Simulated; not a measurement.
# Mo3W: what a guessed cell relaxes into, part 3 of 3

The task: take a trial cell of Mo3W to zero force and stress, then test the end with a random kick.

DFT PBE, scalar-relativistic, plane waves, PAW. The steps go on from the part before.

## 9. Kicked and relaxed without symmetry

Atoms are moved at random (σ = 0.1 Å a coordinate) and the cell is strained at random (σ = 1.5 % a component).

Contents of input.yaml:

```yaml
crystal:
  lattice:
    - [-0.0072499363, 0.0535048038, -3.233935303]
    - [-0.0141011659, -4.481663733, 0.0756584442]
    - [-8.9015599832, -0.0282023318, -0.0205035383]
  atoms:
    - { symbol: Mo, position: [0.0002314094, 0.4878250707, 1.0075301945] }
    - { symbol: Mo, position: [0.0018821445, 0.5306333449, 0.5026110098] }
    - { symbol: Mo, position: [0.4823104972, 1.0195938854, 0.5069440903] }
    - { symbol: Mo, position: [0.4969105678, -0.0035369995, -0.0052841402] }
    - { symbol: Mo, position: [0.0255612873, 0.9661559175, 0.7497670242] }
    - { symbol: Mo, position: [-0.0004811463, 1.0165095537, 0.2371844886] }
    - { symbol: W, position: [0.5060200404, 0.498487652, 0.7504846433] }
    - { symbol: W, position: [0.4875651997, 0.4843315752, 0.2507626894] }
basis:
  ecutwfc: 420
kpoints:
  mp_grid: { grid: [8, 6, 4] }
hamiltonian:
  xc: pbe
scf:
  occupations: { method: gaussian, width: 0.2 }
  lower_state_search: "off"
output:
  forces: true
  stress: true
  eigenvalues: true
relax:
  adjacent_minimum: "off"
  f_tol: 0.025
  max_steps: 60
  cell: { stress_tol: 0.25 }
```

Command:

```console
dft run input.yaml --threads 1 --pin off --max-ram 2560MiB --backend cpu --events-out ev --progress --plain --runs-dir out
```

Log:

```text
Warning: RAYON_NUM_THREADS=1 ignored (pool sized by the plan → 1); use --threads N
Engine: dft, x86_64-unknown-linux-gnu
Pseudopotentials: kind: paw
Pseudopotential: Mo, paw, valence charge 14, recommended cutoff 420 eV (normal), Mo.paw
Pseudopotential: W, paw, valence charge 14, recommended cutoff 420 eV (normal), W.paw
Functional definition: PBE
  parameter kappa = 0.804
  parameter beta = 0.06672455060314922
  exchange = pbe_x(kappa = kappa, mu = beta*pi^2/3)
  correlation = pbe_c(beta = beta)
Crystal: 8 atoms, lattice volume = 128.976 Å³
Basis set: ecut = 420 eV, 2539 PW (Γ), exchange–correlation on 48×60×120 points (8 copies of the dense FFT grid, shifted against one another)
Bands: 68, of which v1, the nominal top of the filled ones, is band 56 counted from 1 (55 counted from 0)
Symmetry: 1 space group operations
Space group: P1 (ITA 1), of the structure as read, at distance tolerance 5.1e-5 Å
k-points: 100 of 192 (time reversal used)
Non-local potential: Mo, projectors of the file, l = 0: 3, l = 1: 2, l = 2: 2, l = 3: 1
Non-local potential: W, projectors of the file, l = 0: 3, l = 1: 2, l = 2: 2, l = 3: 1
PAW form: soft (Blöchl's): semilocal exchange-correlation on the pseudo side does not see the compensation charge
PAW one-centre angular grid: Mo, 590 points (default); XC on 64 Gauss nodes
PAW one-centre angular grid: W, 590 points (default); XC on 64 Gauss nodes
Initial density: superposition of atomic densities (neutral atoms: chi_scale 0, normalization atom), corrected by the library's trained network
Initial wavefunctions: pseudopotential atomic-orbital guess
Functional: x = pbe(κ = 0.804, μ = 0.2195149727645171), c = pbe(β = 0.06672455060314922)
SCF iter   1: F=—  HF=-50505.061044 eV  |F-HF|=—  |Δ(HF+E_count)|=         —  Δρ=3.79e-3  dr2=3.29e-2  ethr=1.77e-3  ⟨swp⟩=4.3  Hψ=24655  notcnv=0
preconditioner: auto → Kerker (q_TF=auto, 2.665 Å⁻¹)  [metal: Δε(μ)=0.008 eV  Ē_g=4.360 eV  σ=0.200 eV  W_gap=0.02  n_scr=42 (ndim 8)  ℏωp=22.7 eV  f_vac=0.000  D(μ)=5.03/eV (n_scr^D=42)]
SCF iter   2: F=—  HF=-50505.058919 eV  |F-HF|=—  |Δ(HF+E_count)|=   2.12e-3  Δρ=2.06e-3  dr2=9.91e-3  ethr=2.94e-5  ⟨swp⟩=1.2  Hψ=7924  notcnv=0
SCF iter   3: F=—  HF=-50505.058256 eV  |F-HF|=—  |Δ(HF+E_count)|=   6.63e-4  Δρ=2.51e-4  dr2=1.78e-4  ethr=8.85e-6  ⟨swp⟩=1.7  Hψ=7091  notcnv=0
SCF iter   4: F=—  HF=-50505.058221 eV  |F-HF|=—  |Δ(HF+E_count)|=   3.50e-5  Δρ=5.80e-5  dr2=1.31e-5  ethr=1.59e-7  ⟨swp⟩=2.1  Hψ=8527  notcnv=0
SCF iter   5: F=—  HF=-50505.058199 eV  |F-HF|=—  |Δ(HF+E_count)|=   2.24e-5  Δρ=1.71e-5  dr2=6.48e-7  ethr=1.17e-8  ⟨swp⟩=2.2  Hψ=8670  notcnv=0
SCF iter   6: F=-50505.058199 eV  HF=-50505.058199 eV  |F-HF|=1.00e-8  |Δ(HF+E_count)|=   6.74e-8  Δρ=3.35e-6  dr2=1.85e-8  ethr=8.93e-11  ⟨swp⟩=7.9  Hψ=24915  notcnv=0
SCF 1 converged in 6 iterations: F = -50505.058199 eV  dr2 = 1.85e-8
relax step   1: F+E_penalty+E_count = -50505.05819880 eV  Δ(F+E_penalty+E_count) = +0.000e0 eV  max|allowed force component| = 2.314e0 eV/Å  Δτ_max = 0.0000 Å  P = -1.305 GPa  Ω = 128.976 Å³  (6 SCF iters, dr2 threshold 1.00e-7 eV, accepted)
Crystal: 8 atoms, lattice volume = 125.436 Å³
Basis set: ecut = 420 eV, 2457 PW (Γ), exchange–correlation on 48×60×120 points (8 copies of the dense FFT grid, shifted against one another)
Initial density: handed on by an earlier stage of this run
Initial wavefunctions: those handed on with the density
iter 1 solved again at ethr=7.98e-4 eV; its pass at ethr=3.10e-3 eV (dr2=8.94e-1 eV) is discarded
SCF iter   1: F=—  HF=-50505.806650 eV  |F-HF|=—  |Δ(HF+E_count)|=         —  Δρ=2.60e-2  dr2=8.99e-1  ethr=7.98e-4  ⟨swp⟩=1.0  Hψ=36612  notcnv=0
preconditioner: auto → Kerker (q_TF=auto, 2.677 Å⁻¹)  [metal: Δε(μ)=0.009 eV  Ē_g=4.527 eV  σ=0.200 eV  W_gap=0.03  n_scr=42 (ndim 8)  ℏωp=23.0 eV  f_vac=0.000  D(μ)=4.64/eV (n_scr^D=42)]
SCF iter   2: F=—  HF=-50505.735122 eV  |F-HF|=—  |Δ(HF+E_count)|=   7.15e-2  Δρ=1.56e-2  dr2=3.39e-1  ethr=7.98e-4  ⟨swp⟩=1.0  Hψ=6800  notcnv=0
SCF iter   3: F=—  HF=-50505.686629 eV  |F-HF|=—  |Δ(HF+E_count)|=   4.85e-2  Δρ=1.52e-3  dr2=3.97e-3  ethr=3.03e-4  ⟨swp⟩=2.0  Hψ=9074  notcnv=0
SCF iter   4: F=—  HF=-50505.685930 eV  |F-HF|=—  |Δ(HF+E_count)|=   6.98e-4  Δρ=3.37e-4  dr2=1.55e-4  ethr=3.55e-6  ⟨swp⟩=2.0  Hψ=9363  notcnv=0
SCF iter   5: F=—  HF=-50505.685980 eV  |F-HF|=—  |Δ(HF+E_count)|=   4.91e-5  Δρ=6.00e-5  dr2=7.57e-6  ethr=1.38e-7  ⟨swp⟩=2.4  Hψ=10107  notcnv=0
SCF iter   6: F=-50505.685978 eV  HF=-50505.685978 eV  |F-HF|=1.79e-7  |Δ(HF+E_count)|=   1.18e-6  Δρ=1.23e-5  dr2=2.70e-7  ethr=7.14e-10  ⟨swp⟩=8.2  Hψ=30402  notcnv=0
SCF 2 converged in 6 iterations: F = -50505.685978 eV  dr2 = 2.70e-7
relax step   2: F+E_penalty+E_count = -50505.68597817 eV  Δ(F+E_penalty+E_count) = -6.278e-1 eV  max|allowed force component| = 9.827e-1 eV/Å  Δτ_max = 0.1948 Å  P = +4.070 GPa  Ω = 125.436 Å³  energy of the carried Pulay correction = +1.172e-3 eV  (6 SCF iters, dr2 threshold 8.00e-7 eV, accepted)
Crystal: 8 atoms, lattice volume = 127.990 Å³
Basis set: ecut = 420 eV, 2493 PW (Γ), exchange–correlation on 48×60×120 points (8 copies of the dense FFT grid, shifted against one another)
iter 1 solved again at ethr=9.16e-5 eV; its pass at ethr=3.10e-3 eV (dr2=1.03e-1 eV) is discarded
SCF iter   1: F=—  HF=-50505.835067 eV  |F-HF|=—  |Δ(HF+E_count)|=         —  Δρ=9.23e-3  dr2=1.01e-1  ethr=9.16e-5  ⟨swp⟩=1.3  Hψ=29782  notcnv=0
preconditioner: auto → Kerker (q_TF=auto, 2.668 Å⁻¹)  [metal: Δε(μ)=0.010 eV  Ē_g=4.414 eV  σ=0.200 eV  W_gap=0.03  n_scr=42 (ndim 8)  ℏωp=22.7 eV  f_vac=0.000  D(μ)=4.56/eV (n_scr^D=42)]
SCF iter   2: F=—  HF=-50505.825917 eV  |F-HF|=—  |Δ(HF+E_count)|=   9.15e-3  Δρ=5.56e-3  dr2=3.83e-2  ethr=9.01e-5  ⟨swp⟩=1.0  Hψ=6800  notcnv=0
SCF iter   3: F=—  HF=-50505.819807 eV  |F-HF|=—  |Δ(HF+E_count)|=   6.11e-3  Δρ=5.38e-4  dr2=3.68e-4  ethr=3.42e-5  ⟨swp⟩=2.0  Hψ=9164  notcnv=0
SCF iter   4: F=—  HF=-50505.819931 eV  |F-HF|=—  |Δ(HF+E_count)|=   1.25e-4  Δρ=1.04e-4  dr2=1.48e-5  ethr=3.28e-7  ⟨swp⟩=2.0  Hψ=9324  notcnv=0
iter 5 did not close the SCF: its close was put off for the readings that it lacked (scf_convergence_deferred on its scf_iter line)
SCF iter   5: F=-50505.819930 eV  HF=-50505.819930 eV  |F-HF|=5.12e-7  |Δ(HF+E_count)|=   8.07e-7  Δρ=2.07e-5  dr2=7.94e-7  ethr=1.32e-8  ⟨swp⟩=2.0  Hψ=9333  notcnv=0
SCF iter   6: F=-50505.819930 eV  HF=-50505.819930 eV  |F-HF|=1.96e-8  |Δ(HF+E_count)|=   1.18e-7  Δρ=4.45e-6  dr2=3.29e-8  ethr=7.09e-10  ⟨swp⟩=4.5  Hψ=28236  notcnv=0
SCF 3 converged in 6 iterations: F = -50505.819930 eV  dr2 = 3.29e-8
relax step   3: F+E_penalty+E_count = -50505.81993019 eV  Δ(F+E_penalty+E_count) = -1.340e-1 eV  max|allowed force component| = 2.442e-1 eV/Å  Δτ_max = 0.0604 Å  P = -1.862 GPa  Ω = 127.990 Å³  energy of the carried Pulay correction = +3.231e-4 eV  (6 SCF iters, dr2 threshold 8.00e-7 eV, accepted)
[... 12 lines left out ...]
relax step   4: F+E_penalty+E_count = -50505.84428763 eV  Δ(F+E_penalty+E_count) = -2.436e-2 eV  max|allowed force component| = 5.541e-3 eV/Å  Δτ_max = 0.0306 Å  P = +0.211 GPa  Ω = 126.966 Å³  energy of the carried Pulay correction = +6.613e-4 eV  (6 SCF iters, dr2 threshold 8.00e-7 eV, accepted)
[... 14 lines left out ...]
relax step   5: F+E_penalty+E_count = -50505.84488520 eV  Δ(F+E_penalty+E_count) = -5.976e-4 eV  max|allowed force component| = 1.095e-3 eV/Å  Δτ_max = 0.0008 Å  P = +0.004 GPa  Ω = 127.064 Å³  energy of the carried Pulay correction = +6.287e-4 eV  (6 SCF iters, dr2 threshold 7.10e-7 eV, accepted)
Initial wavefunctions: pseudopotential atomic-orbital guess (no wavefunctions were taken with the density)
iter 1 solved again at ethr=2.38e-9 eV; its pass at ethr=3.10e-3 eV (dr2=2.66e-6 eV) is discarded
SCF iter   1: F=—  HF=-50505.844087 eV  |F-HF|=—  |Δ(HF+E_count)|=         —  Δρ=9.33e-5  dr2=1.03e-6  ethr=2.38e-9  ⟨swp⟩=4.5  Hψ=48659  notcnv=0
SCF iter   2: F=—  HF=-50505.844273 eV  |F-HF|=—  |Δ(HF+E_count)|=   1.86e-4  Δρ=4.82e-5  dr2=2.65e-7  ethr=9.17e-10  ⟨swp⟩=1.0  Hψ=6801  notcnv=0
iter 3 did not close the SCF: its close was put off for the readings that it lacked (scf_convergence_deferred on its scf_iter line)
SCF iter   3: F=-50505.844275 eV  HF=-50505.844275 eV  |F-HF|=1.27e-9  |Δ(HF+E_count)|=   1.94e-6  Δρ=2.37e-6  dr2=1.64e-9  ethr=2.36e-10  ⟨swp⟩=3.0  Hψ=13403  notcnv=0
iter 4 did not close the SCF: its close was put off for the readings that it lacked (scf_convergence_deferred on its scf_iter line)
SCF iter   4: F=-50505.844275 eV  HF=-50505.844275 eV  |F-HF|=7.28e-12  |Δ(HF+E_count)|=   1.32e-9  Δρ=2.59e-7  dr2=3.27e-11  ethr=1.46e-12  ⟨swp⟩=2.0  Hψ=9544  notcnv=0
iter 5 did not close the SCF: its close was put off for the readings that it lacked (scf_convergence_deferred on its scf_iter line)
SCF iter   5: F=-50505.844275 eV  HF=-50505.844275 eV  |F-HF|=0.00e0  |Δ(HF+E_count)|=  7.28e-12  Δρ=3.75e-8  dr2=1.19e-12  ethr=1.00e-12  ⟨swp⟩=1.0  Hψ=6800  notcnv=0
iter 6 did not close the SCF: its close was put off for the readings that it lacked (scf_convergence_deferred on its scf_iter line)
SCF iter   6: F=-50505.844275 eV  HF=-50505.844275 eV  |F-HF|=0.00e0  |Δ(HF+E_count)|=    0.00e0  Δρ=6.80e-9  dr2=3.24e-14  ethr=1.00e-12  ⟨swp⟩=1.0  Hψ=6800  notcnv=0
SCF iter   7: F=-50505.844275 eV  HF=-50505.844275 eV  |F-HF|=7.28e-12  |Δ(HF+E_count)|=  7.28e-12  Δρ=1.43e-9  dr2=3.13e-15  ethr=1.00e-12  ⟨swp⟩=1.0  Hψ=14000  notcnv=0
SCF 6 converged in 7 iterations: F = -50505.844275 eV  dr2 = 3.13e-15
relax step   6: F+E_penalty+E_count = -50505.84427494 eV  Δ(F+E_penalty+E_count) = +6.103e-4 eV  max|allowed force component| = 1.095e-3 eV/Å  Δτ_max = 0.0000 Å  P = +0.004 GPa  Ω = 127.064 Å³  stress off target by 2.19e-2 GPa  SCF on the basis re-selected at this cell (its energy is not comparable with the rows above)  (7 SCF iters)
basis re-selected at this cell: Δ(F+E_penalty+E_count) = +6.103e-4 eV, ΔP = +0.001 GPa vs the last step (what re-selecting the basis moved, of the pressure what is left beyond the Pulay correction that the steps carried, after the strain that the cell walked since its last selection, with what the two solves' SCF thresholds leave and, on support functions, any second-order correction that the steps lacked; it is no measure of the basis error at this ecutwfc). This SCF's stress stands 2.19e-2 GPa from its target on what of the cell is left free (relax.cell.stress_tol is 2.50e-1 GPa) and its largest allowed force component is 1.10e-3 eV/Å (relax.f_tol is 2.50e-2 eV/Å): within both
SCF converged after 7 iterations
Free energy (F): -50505.844275 eV
Harris-Foulkes:  -50505.844275 eV  (|F-HF|=7.28e-12)
Internal energy: -50505.753762 eV  (E = F + TS)
E sigma→0 (E₀):  -50505.799019 eV
Entropy (-TS):   -0.090512 eV (-11.314 meV/atom)
Fermi energy:    21.161029 eV
--- Per-component energies (eV) ---
  E_band       = -524.920985
  E_kinetic    = 3541.622400
  E_local      = -5970.309246  (includes V_loc(G=0)·N_el)
  E_nonlocal   = 855.715999
  E_hartree    = 2005.661471
  E_xc         = -1634.369687
  E_vxc        = -1851.086898  (∫ρ·V_xc dr)
  E_paw        = -36331.586864  (= ΣΔE_a)
  E_vpaw       = -1112.186307  (= ΣTr[D̂ρ^β])
  E_aug_tail   = 0.000128  (compensation charges beyond the density's cutoff)
  E_ewald      = -12972.487962
  E_smearing   = -0.090512  (= −TS)
  E_closure    = 0.000000  (closes the sum)
  Σ components = -50505.844275   (vs F -50505.844275, Δ=0.00e0)
--- Forces (eV/Å), atoms counted from 1 ---
  atom   1  Mo    -0.00024509    -0.00024876     0.00109513
  atom   2  Mo    -0.00011020     0.00014086     0.00092180
  atom   3  Mo    -0.00000075    -0.00009989    -0.00067210
  atom   4  Mo     0.00031880    -0.00010343    -0.00034283
  atom   5  Mo    -0.00021787     0.00051382    -0.00060014
  atom   6  Mo     0.00049078     0.00002000     0.00025548
  atom   7  W     -0.00009349    -0.00060404    -0.00047344
  atom   8  W     -0.00014218     0.00038144    -0.00018389
  max |Σ_I F_I| component: 1.93e-9 eV/Å
--- Stress (GPa, compression-positive) ---
        0.021793       0.000075      -0.001962
        0.000075       0.005264      -0.000735
       -0.001962      -0.000735      -0.013747
  P = ⅓ Tr σ = 0.0044 GPa (0.044 kbar)
--- Band table (eV; the first three rows and the last of 100) ---
  k-point 0: bands = ["-52.8666", "-52.8664", "-40.0444", "-39.9985", "-39.8299", "-39.8103", "-39.7634", "-39.7337", "-17.2154", "-17.2143", "-17.2074", "-17.1287", "-17.0412", "-17.0282", "-14.5499", "-14.5493", "-14.5421", "-14.1700", "-14.1096", "-14.0901", "-13.9472", "-13.8787", "-13.8369", "-13.8149", "-13.8133", "-13.7944", "-13.7872", "-13.6191", "-13.5146", "-13.4175", "-13.4174", "-13.4137", "13.2730", "15.0047", "15.6141", "15.7463", "15.7882", "15.8350", "15.8706", "16.7338", "16.8505", "17.7766", "17.7793", "17.8083", "17.8402", "18.7027", "18.7042", "19.5327", "19.5862", "19.8504", "19.8619", "19.8821", "20.3453", "20.5042", "21.4167", "21.5285", "22.1584", "22.2795", "22.5143", "22.5224", "22.5367", "22.5765", "22.7820", "22.8560", "22.9240", "22.9389", "23.2040", "23.3022"]
  k-point 1: bands = ["-52.8666", "-52.8664", "-40.0387", "-40.0066", "-39.8253", "-39.8119", "-39.7594", "-39.7382", "-17.2142", "-17.2085", "-17.2021", "-17.1416", "-17.0393", "-17.0302", "-14.5483", "-14.5432", "-14.5117", "-14.2409", "-14.1595", "-14.1033", "-13.9088", "-13.8336", "-13.8289", "-13.8181", "-13.7950", "-13.7893", "-13.7623", "-13.6007", "-13.5276", "-13.4592", "-13.4175", "-13.4174", "13.4447", "14.5842", "15.7083", "15.8822", "15.8840", "15.9480", "15.9595", "16.5143", "16.6925", "16.9397", "17.8438", "17.9513", "18.3285", "18.9082", "19.1115", "19.3041", "19.6121", "19.7619", "19.8641", "19.9897", "20.0150", "21.2639", "21.4037", "21.4948", "21.7943", "21.9641", "22.2953", "22.3036", "22.5912", "22.7301", "22.8238", "22.8814", "22.9087", "23.1224", "23.3667", "23.5573"]
  k-point 2: bands = ["-52.8665", "-52.8665", "-40.0237", "-40.0237", "-39.8172", "-39.8172", "-39.7491", "-39.7491", "-17.2114", "-17.2114", "-17.1722", "-17.1722", "-17.0348", "-17.0348", "-14.5458", "-14.5458", "-14.4025", "-14.4024", "-14.1327", "-14.1327", "-13.8673", "-13.8673", "-13.8258", "-13.8258", "-13.7933", "-13.7933", "-13.5859", "-13.5858", "-13.5617", "-13.5617", "-13.4174", "-13.4174", "13.9255", "13.9255", "15.8906", "15.8907", "16.1446", "16.1447", "16.2848", "16.2848", "16.2920", "16.2920", "18.0322", "18.0323", "18.4681", "18.4682", "19.4894", "19.4894", "19.7800", "19.7800", "20.1527", "20.1527", "20.4995", "20.4996", "20.9291", "20.9292", "21.9597", "21.9598", "22.4919", "22.4920", "22.8893", "22.8893", "22.9555", "22.9556", "23.2472", "23.2473", "23.5062", "23.5062"]
  k-point 99: bands = ["-52.8575", "-52.8575", "-39.9132", "-39.9132", "-39.8113", "-39.8112", "-39.8108", "-39.8108", "-17.3122", "-17.3122", "-17.1717", "-17.1717", "-17.1430", "-17.1430", "-14.6406", "-14.6406", "-14.4611", "-14.4611", "-14.3056", "-14.3056", "-13.9144", "-13.9144", "-13.8391", "-13.8391", "-13.8181", "-13.8181", "-13.6723", "-13.6722", "-13.5453", "-13.5453", "-13.4849", "-13.4849", "15.8282", "15.8282", "16.3346", "16.3346", "16.3597", "16.3598", "16.3627", "16.3627", "17.9667", "17.9667", "17.9905", "17.9905", "18.0029", "18.0030", "18.0165", "18.0165", "20.6895", "20.6895", "20.7213", "20.7213", "20.8308", "20.8308", "20.9019", "20.9019", "22.6496", "22.6496", "22.6996", "22.6997", "22.8160", "22.8160", "22.9401", "22.9402", "23.7979", "23.7979", "23.8277", "23.8277"]
--- Relaxed structure (5 steps of the walk, 5 accepted, 1 SCFs on fresh bases) ---
  F+E_penalty+E_count = -50505.84427494 eV   max|allowed force component| = 1.095e-3 eV/Å   (the final SCF, on the basis selected at the relaxed cell)
  cell:  # Å, volume = 127.0642 Å³
    - [-1.7740007809892086e-5, -5.983769342301354e-5, -3.1720715753905107]
    - [7.277472422527128e-6, -4.477173009250268, 5.419450100015155e-5]
    - [-8.946979004178095, -1.0219647667906561e-5, -0.00010322138623862498]
  atoms:
    - { symbol: Mo, position: [3.95462728484596e-5, 0.49999538613042155, 0.9999982864315116] }
    - { symbol: Mo, position: [2.7454272649087503e-5, 0.500004552919249, 0.4999989290381809] }
    - { symbol: Mo, position: [0.49997148127432584, 1.0000000363375394, 0.5000002269255288] }
    - { symbol: Mo, position: [0.49999012397059317, -4.929929170568886e-6, 2.5327581665054015e-6] }
    - { symbol: Mo, position: [-3.201246434793649e-5, 1.0000027355585333, 0.7499985296327591] }
    - { symbol: Mo, position: [1.1115338155123228e-5, 1.0000045680512257, 0.25000357656424127] }
    - { symbol: W, position: [0.4999825913725931, 0.499990267457224, 0.7499988663978768] }
    - { symbol: W, position: [0.5000096999631835, 0.5000073833749777, 0.249999052151735] }
```

Run time: 3.6 min. Hardware: 1 thread of Intel Xeon 6975P-C (Granite Rapids), shared host; peak memory 0.86 GiB.

Step by step:

```csv
step,energy from step 1 (eV/cell),largest force component (eV/Å),pressure (GPa),volume (Å³)
1,0.0000,2.3144,-1.31,128.98
2,-0.6278,0.9827,4.07,125.44
3,-0.7617,0.2442,-1.86,127.99
4,-0.7861,0.0055,0.21,126.97
5,-0.7867,0.0011,0.00,127.06
6,-0.7861,0.0011,0.00,127.06
```

Step 1 is the start. Step 6 repeats the geometry before it on a plane-wave basis chosen anew for that cell, so its energy need not be comparable with the rows above.

|  | before | after | change |
| --- | --- | --- | --- |
| a (Å) | 3.234 | 3.172 | -1.9 % |
| b (Å) | 4.482 | 4.477 | -0.1 % |
| c (Å) | 8.902 | 8.947 | +0.5 % |
| α (°) | 89.64 | 90.00 | +0.4 % |
| β (°) | 89.74 | 90.00 | +0.3 % |
| γ (°) | 91.91 | 90.00 | -2.1 % |
| volume (Å³/atom) | 16.12 | 15.88 | -1.5 % |
| shortest distance (Å) | 2.586 | 2.742 | +6.0 % |
| space group (0.01 Å) | P1 | P4/mmm | changed |

Against the unmoved cell on the same mesh the energy changed by -0.1 meV/atom and the volume by +0.0 %. At a tolerance of 0.1 Å, which suits this loose relaxation, its space group is P4/mmm.

## 10. Outcome

This closing draws on all 3 parts. Changes of volume or cell count from the first structure of part 1.

```
                              quantity                                                                      value
symmetry at the end (tolerance 0.05 Å)                                               space group P4/mmm (No. 123)
                     conventional cell  a = 4.478 Å, b = 4.478 Å, c = 3.167 Å, α = 90.00°, β = 90.00°, γ = 90.00°
                                volume                                                              15.88 Å³/atom
              energy over the elements                                                               0.00 eV/atom
                       gap on the mesh                                                               none (metal)
```

**Reading.** The space group P4/mmm (No. 123) is kept, and the volume per atom shrinks by 10.9 % from the first guess. The formation energy of this structure is too near zero to say whether it is bound against the elements. It survived the kick, though modes of other wave vectors, which need another repeat, weren't probed. The runs treat W without spin-orbit coupling. Other magnetic orders were not searched.
